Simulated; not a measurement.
**CH3SSb: rigid scan of one bond length from a Python script**

The task is a rigid scan of one bond length, for CH3SSb. SMILES: S=[CH][SbH2].

All numbers are computed with an electronic-structure code, driven from Python. Level of theory: r2SCAN/def2-SVP.

## 1. Starting point

Bond lengths: S1–C2 1.386 Å, C2–Sb3 2.132 Å, C2–H4 1.120 Å, Sb3–H5 1.744 Å, Sb3–H6 1.752 Å. Angles: S1–C2–Sb3 121.4°, S1–C2–H4 121.6°, Sb3–C2–H4 117.0°, C2–Sb3–H5 92.8°, C2–Sb3–H6 93.1°, H5–Sb3–H6 94.8°.

No structure file is read: the coordinates are typed or built in the script.

## 2. The script

File scan_ch3ssb.py:

```python
'''Potential curve of CH3SSb along one bond.'''

import dft as az
import numpy as np

GEOMETRY = '''
S    -1.33200   -1.18470   -0.05910
C     0.03400   -0.99370    0.07240
Sb    0.89200    0.95740    0.01450
H     0.73750   -1.85580    0.20190
H    -0.00510    1.40260   -1.41280
H    -0.28420    1.61020    1.13700
'''

geometry = az.Crystal.molecule()
for line in GEOMETRY.strip().splitlines():
    symbol, *xyz = line.split()
    geometry = geometry.atom(symbol, [float(v) for v in xyz])

symbols = [site.symbol for site in geometry.cartesian_sites]
start = np.array([site.position_ang for site in geometry.cartesian_sites])
axis = (start[2] - start[1]) / np.linalg.norm(start[2] - start[1])
moving = [2, 4, 5]
lengths, energies = [1.876, 1.962, 2.047, 2.132, 2.217, 2.303, 2.388, 2.516], []
for length in lengths:
    xyz = start.copy()
    xyz[moving] += (length - np.linalg.norm(start[2] - start[1])) * axis
    point = az.Crystal.molecule()
    for symbol, xyz in zip(symbols, xyz):
        point = point.atom(symbol, xyz.tolist())
    model = (
        point.calculation()
        .basis(gaussian='def2-SVP')
        .functional('r2scan')
        .accuracy('medium')
    )
    data = model.run(threads=1).report
    energies.append(data['free_energy_ev'])
    print(f'r = {length:6.3f} A  E = {energies[-1]:.5f} eV  <S^2> = {abs(data["mean_field"]["state"]["spin_squared"]):.3f}')

# quartic fit about the minimum
fit = np.polynomial.Polynomial.fit(lengths, np.array(energies) - min(energies), 4).convert()
roots = [r.real for r in fit.deriv().roots() if abs(r.imag) < 1e-9 and fit.deriv(2)(r.real) > 0]
r_e = min(roots, key=lambda r: abs(r - lengths[int(np.argmin(energies))]))
print(f'minimum of the fit at {r_e:.4f} A, force constant {fit.deriv(2)(r_e):.2f} eV/A^2')
```

## 3. What the engine is handed

The engine receives this input (first run):

```yaml
crystal:
  periodic: [false, false, false]
  atoms:
    - { symbol: S, position_ang: [-1.332, -1.1847, -0.0591] }
    - { symbol: C, position_ang: [0.034, -0.9937, 0.0724] }
    - { symbol: Sb, position_ang: [0.7889022376900009, 0.7229547272225649, 0.021457296547492948] }
    - { symbol: H, position_ang: [0.7375, -1.8558, 0.2019] }
    - { symbol: H, position_ang: [-0.10819776230999911, 1.168154727222565, -1.4058427034525072] }
    - { symbol: H, position_ang: [-0.3872977623099991, 1.375754727222565, 1.143957296547493] }
accuracy: medium
basis:
  gaussian:
    orbitals: def2-SVP
hamiltonian:
  xc: r2scan
```

## 4. The run

Started as:

```bash
$ python scan_ch3ssb.py
```

Output:

```text
r =  1.876 A  E = -18450.88979 eV  <S^2> = 0.000
r =  1.962 A  E = -18451.51333 eV  <S^2> = 0.000
r =  2.047 A  E = -18451.89979 eV  <S^2> = 0.000
r =  2.132 A  E = -18452.12454 eV  <S^2> = 0.000
r =  2.217 A  E = -18452.23544 eV  <S^2> = 0.000
r =  2.303 A  E = -18452.26686 eV  <S^2> = 0.000
r =  2.388 A  E = -18452.24272 eV  <S^2> = 0.000
r =  2.516 A  E = -18452.13971 eV  <S^2> = 0.000
minimum of the fit at 2.3044 A, force constant 7.07 eV/A^2
```

It took 29 s on 1 thread of Arm Neoverse V1, shared host; peak memory 0.19 GiB.

## 5. What changed from run to run

The engine's inputs for some of the other runs:

Run 3, against run 1:

```diff
@@ -6 +6 @@
-    - { symbol: Sb, position_ang: [0.7889022376900009, 0.7229547272225649, 0.021457296547492948] }
+    - { symbol: Sb, position_ang: [0.8577126228952197, 0.8794301847679057, 0.01681379852490301] }
@@ -8,2 +8,2 @@
-    - { symbol: H, position_ang: [-0.10819776230999911, 1.168154727222565, -1.4058427034525072] }
-    - { symbol: H, position_ang: [-0.3872977623099991, 1.375754727222565, 1.143957296547493] }
+    - { symbol: H, position_ang: [-0.03938737710478036, 1.3246301847679056, -1.410486201475097] }
+    - { symbol: H, position_ang: [-0.31848737710478037, 1.5322301847679056, 1.139313798524903] }
```

Run 4, against run 1:

```diff
@@ -6 +6 @@
-    - { symbol: Sb, position_ang: [0.7889022376900009, 0.7229547272225649, 0.021457296547492948] }
+    - { symbol: Sb, position_ang: [0.8919166155410886, 0.9572103829629579, 0.014505626993206264] }
@@ -8,2 +8,2 @@
-    - { symbol: H, position_ang: [-0.10819776230999911, 1.168154727222565, -1.4058427034525072] }
-    - { symbol: H, position_ang: [-0.3872977623099991, 1.375754727222565, 1.143957296547493] }
+    - { symbol: H, position_ang: [-0.005183384458911464, 1.402410382962958, -1.4127943730067938] }
+    - { symbol: H, position_ang: [-0.2842833844589115, 1.610010382962958, 1.1370056269932063] }
```

Run 8, against run 1:

```diff
@@ -6 +6 @@
-    - { symbol: Sb, position_ang: [0.7889022376900009, 0.7229547272225649, 0.021457296547492948] }
+    - { symbol: Sb, position_ang: [1.0464381823177198, 1.3085938665735468, 0.00407812266177625] }
@@ -8,2 +8,2 @@
-    - { symbol: H, position_ang: [-0.10819776230999911, 1.168154727222565, -1.4058427034525072] }
-    - { symbol: H, position_ang: [-0.3872977623099991, 1.375754727222565, 1.143957296547493] }
+    - { symbol: H, position_ang: [0.1493381823177198, 1.7537938665735469, -1.4232218773382237] }
+    - { symbol: H, position_ang: [-0.1297618176822802, 1.9613938665735469, 1.1265781226617761] }
```

Lines on the test bed's own set-up are left out of the output.

## 6. The engine's runs

From the records of these 8 runs:

```csv
run,distance (Å),energy from run 6 (eV),SCF cycles,CPU time (s)
1,1.88,1.3771,18,3.8
2,1.96,0.7535,17,3.7
3,2.05,0.3671,17,3.7
4,2.13,0.1423,17,3.7
5,2.22,0.0314,16,3.4
6,2.30,0.0000,16,3.4
7,2.39,0.0241,16,3.2
8,2.52,0.1272,16,3.2
```

## 7. Outcome

| quantity | value |
| --- | --- |
| bond length at the fit's minimum | 2.3044 Å |
| runs compared | 8 |
| range of energy | 1.377 eV |
| lowest point, distance (Å) | 2.30 |

**Reading.** The curve has its lowest point inside the range, at 2.30. The ends stand 1.38 and 0.127 eV above it. Reading the output:
- The rest of the molecule is held rigid at a force-field or estimated start geometry, and the basis set is modest; single-reference methods fail as a bond breaks.
- def2 sets replace the cores of elements past krypton by effective core potentials.
- The orbitals are restricted, so S² is zero by construction.
